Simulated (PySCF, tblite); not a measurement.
# C₇H₁₃AsSi: geometry, infrared bands and NMR shifts

What infrared bands and NMR shifts should C₇H₁₃AsSi (`[AsH2][SiH2]CC#CC1CCC1`) show?

The runs use tblite 0.8.0 and PySCF 2.14.0, with density-fitted response routines of our own; the level of theory stands in each step. All values are computed, except where a source is named. Atoms count from 0, in the outputs and in this text.

**1. The molecule as given**

22 atoms, charge 0, multiplicity 1; geometry from: force field or distance geometry start.

Bonds of the start (Å): As0–Si1 2.32, Si1–C2 1.89, C2–C3 1.46, C3–C4 1.21, C4–C5 1.47, C5–C6 1.52, C6–C7 1.52, C7–C8 1.52, C8–C5 1.53, As0–H9 1.58, As0–H10 1.56, Si1–H11 1.47, Si1–H12 1.47, C2–H13 1.10, C2–H14 1.12, C5–H15 1.12, C6–H16 1.11, C6–H17 1.12, C7–H18 1.11, C7–H19 1.11, C8–H20 1.11, C8–H21 1.11.

**2. Geometry optimisation with GFN2-xTB**

The job: settings as JSON, then the geometry in Å.

```
{"job": {"kind": "relax", "xc": "GFN2-xTB", "basis": "xTB"}, "charge": 0, "multiplicity": 1}
As     1.915400     1.009900    -2.326800
Si     2.035400     2.474900    -0.531100
C      2.157300     1.502000     1.079100
C      0.979300     0.641800     1.190500
C      0.015500    -0.087000     1.287600
C     -1.166200    -0.964300     1.352700
C     -2.331700    -0.451700     0.515800
C     -2.210400    -1.670700    -0.379700
C     -1.041800    -2.188300     0.448600
H      0.670400     0.262000    -1.717300
H      2.922200     0.021400    -1.672800
H      3.236700     3.305000    -0.657900
H      0.840800     3.329100    -0.488300
H      3.074200     0.887800     1.069000
H      2.174400     2.218700     1.934100
H     -1.448900    -1.217800     2.411500
H     -2.130300     0.497900    -0.023300
H     -3.286700    -0.449500     1.092300
H     -1.918200    -1.406900    -1.415900
H     -3.101500    -2.337600    -0.316600
H     -1.292700    -3.123900     0.984600
H     -0.103500    -2.233500    -0.139000
```

Launch:

```sh
$ OMP_NUM_THREADS=1 python probes_run.py task.json out
```

This one command runs all jobs of the session in turn.

Standard output:

```text
step      E/eV     max force
  0    -697.28761    1.698
  1    -697.42828    1.197
  2    -697.45911    3.092
  3    -697.54310    0.642
  4    -697.56818    0.494
  5    -697.58725    0.317
  6    -697.59683    0.240
  7    -697.60274    0.167
  8    -697.60434    0.090
  9    -697.60510    0.063
 10    -697.60574    0.064
 11    -697.60634    0.056
 12    -697.60677    0.052
 13    -697.60711    0.056
 14    -697.60740    0.045
 15    -697.60767    0.043
 16    -697.60792    0.050
 17    -697.60817    0.058
 18    -697.60843    0.048
 19    -697.60869    0.038
 20    -697.60890    0.032
 21    -697.60910    0.036
 22    -697.60930    0.040
 23    -697.60951    0.037
 24    -697.60973    0.035
 25    -697.60998    0.040
 26    -697.61028    0.048
 27    -697.61060    0.043
 28    -697.61090    0.044
 29    -697.61118    0.051
 30    -697.61148    0.052
 31    -697.61179    0.046
 32    -697.61203    0.032
 33    -697.61220    0.031
 34    -697.61235    0.047
 35    -697.61257    0.059
 36    -697.61284    0.057
 37    -697.61311    0.045
 38    -697.61331    0.031
 39    -697.61350    0.039
 40    -697.61372    0.046
 41    -697.61398    0.043
 42    -697.61422    0.033
 43    -697.61444    0.033
 44    -697.61470    0.049
 45    -697.61503    0.053
 46    -697.61540    0.050
 47    -697.61572    0.038
 48    -697.61596    0.042
 49    -697.61621    0.040
 50    -697.61653    0.045
 51    -697.61690    0.043
 52    -697.61722    0.033
 53    -697.61749    0.033
 54    -697.61771    0.034
 55    -697.61788    0.041
 56    -697.61806    0.035
 57    -697.61824    0.037
 58    -697.61840    0.041
 59    -697.61852    0.032
 60    -697.61861    0.018
 61    -697.61868    0.017
 62    -697.61875    0.019
 63    -697.61880    0.015
 64    -697.61883    0.014
 65    -697.61887    0.014
 66    -697.61892    0.023
 67    -697.61898    0.025
 68    -697.61903    0.016
 69    -697.61906    0.011
 70    -697.61909    0.011
 71    -697.61912    0.012
 72    -697.61916    0.017
 73    -697.61920    0.015
 74    -697.61924    0.014
 75    -697.61928    0.014
 76    -697.61932    0.016
 77    -697.61936    0.018
 78    -697.61940    0.017
 79    -697.61943    0.015
 80    -697.61945    0.013
 81    -697.61947    0.011
 82    -697.61949    0.013
 83    -697.61952    0.013
 84    -697.61954    0.009
```

Along the way: (not every step is listed)

| step | energy from step 0 (eV) | largest force (eV/Å) |
| --- | --- | --- |
| 0 | 0.0000 | 1.6984 |
| 1 | -0.1407 | 1.1972 |
| 2 | -0.1715 | 3.0923 |
| 3 | -0.2555 | 0.6415 |
| 4 | -0.2806 | 0.4944 |
| 5 | -0.2996 | 0.3171 |
| 6 | -0.3092 | 0.2405 |
| 7 | -0.3151 | 0.1668 |
| 8 | -0.3167 | 0.0899 |
| 15 | -0.3201 | 0.0432 |
| 22 | -0.3217 | 0.0405 |
| 29 | -0.3236 | 0.0511 |
| 36 | -0.3252 | 0.0567 |
| 43 | -0.3268 | 0.0326 |
| 50 | -0.3289 | 0.0453 |
| 57 | -0.3306 | 0.0372 |
| 64 | -0.3312 | 0.0137 |
| 71 | -0.3315 | 0.0123 |
| 78 | -0.3318 | 0.0166 |
| 79 | -0.3318 | 0.0147 |
| 80 | -0.3318 | 0.0127 |
| 81 | -0.3319 | 0.0110 |
| 82 | -0.3319 | 0.0130 |
| 83 | -0.3319 | 0.0127 |
| 84 | -0.3319 | 0.0090 |

Distances of close pairs at the start and the end, largest changes first:

| bond | before (Å) | after (Å) | change (Å) |
| --- | --- | --- | --- |
| As0–H9 | 1.575 | 1.494 | -0.081 |
| As0–H10 | 1.555 | 1.503 | -0.052 |
| Si1–C2 | 1.885 | 1.925 | +0.040 |
| C5–H15 | 1.125 | 1.093 | -0.032 |
| C4–C5 | 1.473 | 1.443 | -0.030 |
| C6–H17 | 1.116 | 1.088 | -0.027 |
| C7–H19 | 1.115 | 1.089 | -0.026 |
| C2–H14 | 1.116 | 1.091 | -0.024 |

The final coordinates are the input of the step that follows.

**3. Vibrational analysis with GFN2-xTB**

The job: settings as JSON, then the geometry in Å.

```
{"job": {"kind": "ir", "xc": "GFN2-xTB", "basis": "xTB"}, "charge": 0, "multiplicity": 1}
As     1.593543     0.926518    -2.288290
Si     2.042464     2.414382    -0.553147
C      2.106024     1.550380     1.166284
C      0.980340     0.662007     1.306136
C      0.030257    -0.071520     1.344042
C     -1.116307    -0.947890     1.330559
C     -2.302371    -0.437869     0.477745
C     -2.197511    -1.683136    -0.415263
C     -0.985672    -2.171042     0.392407
H      0.635830     0.147485    -1.446198
H      2.698457    -0.000428    -1.865596
H      3.332627     3.104766    -0.730037
H      0.994510     3.448277    -0.482366
H      3.030253     0.974304     1.260536
H      2.093521     2.289400     1.969300
H     -1.397841    -1.213127     2.352645
H     -2.092066     0.498861    -0.036970
H     -3.238816    -0.338268     1.022884
H     -1.985830    -1.470403    -1.462139
H     -3.061825    -2.342556    -0.360774
H     -1.117379    -3.132172     0.885074
H     -0.052618    -2.188584    -0.169742
```

Standard output:

```text
mode    cm-1     km/mol
  1     -39.8      0.22
  2     -24.9      0.13
  3      22.5      0.01
  4      50.6      0.00
  5      62.8      0.75
  6     110.8      1.93
  7     123.0      0.23
  8     180.9      1.62
  9     261.1      1.03
 10     337.4     10.43
 11     357.5      1.45
 12     382.8     27.25
 13     430.7      5.09
 14     452.5      0.68
 15     554.8      4.76
 16     597.4    152.01
 17     665.9      3.55
 18     681.1      6.07
 19     681.7      2.61
 20     725.2     92.73
 21     765.0    146.27
 22     785.6     60.88
 23     788.7    287.10
 24     812.0      2.10
 25     815.7      0.59
 26     991.3      0.30
 27     995.9     10.65
 28    1005.5    141.71
 29    1046.3      0.10
 30    1051.8      8.24
 31    1063.8      0.16
 32    1092.0      1.69
 33    1107.0      5.98
 34    1171.9      0.48
 35    1187.1      0.55
 36    1188.0      0.15
 37    1206.8      0.25
 38    1213.5     52.23
 39    1245.1      0.00
 40    1255.8      0.47
 41    1262.0      0.02
 42    1325.4      4.32
 43    1435.6      1.76
 44    1469.7      0.22
 45    1471.4      0.70
 46    1491.9      1.30
 47    1901.9    609.70
 48    1972.9    474.93
 49    2157.2    516.17
 50    2162.9    264.73
 51    2392.0      4.69
 52    2938.1     38.90
 53    2940.9     36.91
 54    2963.5     32.87
 55    2985.3      5.69
 56    2995.7      7.33
 57    3006.4     17.49
 58    3008.3     72.80
 59    3011.5     75.81
 60    3017.5    122.45
```

Which atoms move in the most intense modes:

| cm⁻¹ | km/mol | atoms |
| --- | --- | --- |
| 597 | 152.0 | H11 23 %, H9 23 %, H10 23 %, H12 13 % |
| 765 | 146.3 | H12 24 %, H14 22 %, C2 20 %, H13 16 % |
| 789 | 287.1 | H11 38 %, H12 36 % |
| 1006 | 141.7 | H9 50 %, H10 49 % |
| 1902 | 609.7 | H10 99 % |
| 1973 | 474.9 | H9 99 % |
| 2157 | 516.2 | H11 78 %, H12 18 % |
| 2163 | 264.7 | H12 78 %, H11 19 % |

**4. NMR shieldings: PBE0/pcSseg-1**

Same as in step 3 but for these lines:

```diff
@@ -1,2 +1,2 @@
-{"job": {"kind": "ir", "xc": "GFN2-xTB", "basis": "xTB"}, "charge": 0, "multiplicity": 1}
+{"job": {"kind": "nmr", "xc": "PBE0", "basis": "pcSseg-1"}, "charge": 0, "multiplicity": 1}
 As     1.593543     0.926518    -2.288290
```

Level: GIAO PBE0/pcSseg-1 NMR shielding, non-relativistic, gas phase.

Standard output:

```text
coarse grid: 82144 points
cycle   1  E = -2798.7797925318  dE =  2.095e-01  |g| = 7.785e-01  |ddm| = 4.819e+00
cycle   2  E = -2798.7846774215  dE = -4.885e-03  |g| = 6.036e-01  |ddm| = 1.101e+00
cycle   3  E = -2798.8386554173  dE = -5.398e-02  |g| = 1.213e-01  |ddm| = 6.829e-01
cycle   4  E = -2798.8412844253  dE = -2.629e-03  |g| = 6.170e-02  |ddm| = 1.820e-01
cycle   5  E = -2798.8421346480  dE = -8.502e-04  |g| = 1.842e-02  |ddm| = 6.091e-02
cycle   6  E = -2798.8422203095  dE = -8.566e-05  |g| = 3.043e-03  |ddm| = 1.929e-02
cycle   7  E = -2798.8422226153  dE = -2.306e-06  |g| = 8.322e-04  |ddm| = 4.136e-03
final grid: 173296 points
cycle   8  E = -2798.8422063275  dE = -9.684e-08  |g| = 9.710e-04  |ddm| = 6.403e-03
cycle   9  E = -2798.8422062076  dE =  1.199e-07  |g| = 1.202e-03  |ddm| = 2.933e-03
cycle  10  E = -2798.8422065868  dE = -3.791e-07  |g| = 8.086e-05  |ddm| = 1.536e-03
cycle  11  E = -2798.8422065881  dE = -1.309e-09  |g| = 3.714e-05  |ddm| = 9.825e-05
cycle  12  E = -2798.8422065884  dE = -3.065e-10  |g| = 1.027e-05  |ddm| = 3.670e-05
converged SCF energy = -2798.8422065884

GIAO shielding tensors (ppm)
atom      isotropic    diamagn.    paramagn.     s11        s22        s33       span
  0 As    2019.926    2880.447    -860.521   1899.786   1981.979   2178.012    278.226
  1 Si     392.282     879.714    -487.432    328.692    412.237    435.917    107.225
  2 C      180.753     257.148     -76.395    171.557    180.767    189.936     18.379
  3 C       99.598     270.079    -170.481     22.704     32.856    243.234    220.530
  4 C       91.067     263.235    -172.168     -1.509      3.909    270.800    272.309
  5 C      163.190     254.592     -91.402    152.720    164.682    172.168     19.448
  6 C      156.425     250.360     -93.935    136.539    151.599    181.139     44.600
  7 C      169.612     251.640     -82.028    160.107    164.929    183.801     23.694
  8 C      157.819     250.669     -92.850    139.975    152.255    181.227     41.252
  9 H       28.822      33.242      -4.420     19.841     23.034     43.593     23.752
 10 H       30.111      30.874      -0.763     23.642     24.054     42.638     18.996
 11 H       27.168      27.535      -0.368     22.880     25.033     33.589     10.709
 12 H       27.372      28.509      -1.137     23.228     25.319     33.569     10.341
 13 H       29.967      30.140      -0.173     25.063     27.688     37.150     12.088
 14 H       29.573      28.232       1.341     23.503     27.520     37.696     14.193
 15 H       28.649      31.516      -2.867     23.358     28.486     34.104     10.745
 16 H       29.612      31.750      -2.139     26.568     29.673     32.594      6.026
 17 H       29.198      30.909      -1.710     25.983     26.813     34.800      8.817
 18 H       29.481      30.792      -1.311     25.405     28.627     34.410      9.004
 19 H       29.679      29.563       0.117     26.533     26.575     35.930      9.396
 20 H       29.233      30.846      -1.613     26.008     26.819     34.871      8.863
 21 H       29.486      31.736      -2.251     26.323     29.640     32.494      6.171
```

Run time: 1.8 min. Hardware: 1 thread of Intel Xeon at 2.70GHz, shared host; peak memory 1.1 GiB.

Shifts follow as δ = σ(reference) − σ, with reference shieldings (ppm) from runs at the same level and on the same kind of geometry: 1H TMS 31.72, 13C TMS 186.9, 29Si TMS 349.2, 75As AsH3 1989. The references are single molecules in the gas phase. Shifts against hydride references such as AlH4− lie on their own scale. Atoms listed in one row are averaged.

| atoms | environment | σ (ppm) | δ (ppm) |
| --- | --- | --- | --- |
| C4 | alkyne carbon | 91.1 | 95.9 |
| C3 | alkyne carbon | 99.6 | 87.3 |
| C6, C8 | sp3 CH2 in a ring | 157.1 | 29.8 |
| C5 | propargylic sp3 CH | 163.2 | 23.7 |
| C7 | sp3 CH2 in a ring | 169.6 | 17.3 |
| C2 | propargylic sp3 CH2 bonded to Si | 180.8 | 6.2 |
| H11, H12 | hydrogen on a silicon bonded to C, As | 27.27 | 4.45 |
| H15 | hydrogen on a propargylic sp3 CH | 28.65 | 3.07 |
| H17, H20 | hydrogen on an sp3 CH2 in a ring | 29.22 | 2.50 |
| H9, H10 | hydrogen on an arsenic bonded to Si | 29.47 | 2.25 |
| H18 | hydrogen on an sp3 CH2 in a ring | 29.48 | 2.24 |
| H16, H21 | hydrogen on an sp3 CH2 in a ring | 29.55 | 2.17 |
| H19 | hydrogen on an sp3 CH2 in a ring | 29.68 | 2.04 |
| H13, H14 | hydrogen on a propargylic sp3 CH2 bonded to Si | 29.77 | 1.95 |
| As0 | arsenic bonded to Si, 2 H | 2020 | -31 |
| Si1 | silicon bonded to C, As, 2 H | 392.3 | -43.1 |

The run also stored atomic charges by several schemes (e):

| atoms | Mulliken | IAO | Hirshfeld | ESP fit |
| --- | --- | --- | --- | --- |
| As0 | -0.37 | -0.05 | 0.03 | -0.33 |
| Si1 | 0.60 | 0.56 | 0.27 | 0.59 |
| C2 | -0.47 | -0.54 | -0.14 | -0.60 |
| C3 | -0.20 | -0.08 | -0.07 | 0.19 |
| C4 | 0.07 | -0.08 | -0.06 | -0.55 |
| C5 | -0.38 | -0.13 | -0.01 | 0.41 |
| C6, C8 | -0.14 | -0.26 | -0.07 | -0.21 |
| C7 | -0.23 | -0.27 | -0.07 | -0.07 |

Mayer bond orders: As0–Si1 0.96, Si1–C2 0.86, C2–C3 1.16, C3–C4 2.60, C4–C5 1.02, C5–C6 1.00, C6–C7 1.06, C7–C8 1.06, C8–C5 1.00.

Ring of atoms C5, C6, C7, C8: NICS(0) 2.0, NICS(1) 0.7, NICS(1)zz 3.2 ppm (means of both faces).

**5. What came out**

| quantity | value |
| --- | --- |
| strongest single infrared mode (GFN2-xTB) | 1902 cm⁻¹, 610 km/mol |
| zero-point energy (GFN2-xTB) | 104.9 kcal/mol |
| 13C shifts against TMS (PBE0/pcSseg-1, means over atoms taken as alike) | 95.9, 87.3, 29.8, 23.7, 17.3, 6.2 ppm |
| 1H shifts against TMS (PBE0/pcSseg-1, means over atoms taken as alike) | 4.45, 3.07, 2.50, 2.25, 2.24, 2.17, 2.04, 1.95 ppm |
| 75As shifts against AsH3 (PBE0/pcSseg-1) | -31 ppm |
| 29Si shifts against TMS (PBE0/pcSseg-1) | -43.1 ppm |

What this shows: The optimisation took 84 steps and gained 0.332 eV; among the close pairs (by a distance rule), As0–H9 changed most, from 1.575 to 1.494 Å. The lowest mode is imaginary (40i cm⁻¹), so the xTB geometry is not a minimum. The strongest single mode, at 1902 cm⁻¹, moves mainly H10. Unscaled tight-binding wavenumbers are off by several per cent, some by more. Its intensities can rank the bands wrongly. Spin-orbit coupling is left out, which matters for shieldings and couplings at and beside the heavy atoms.
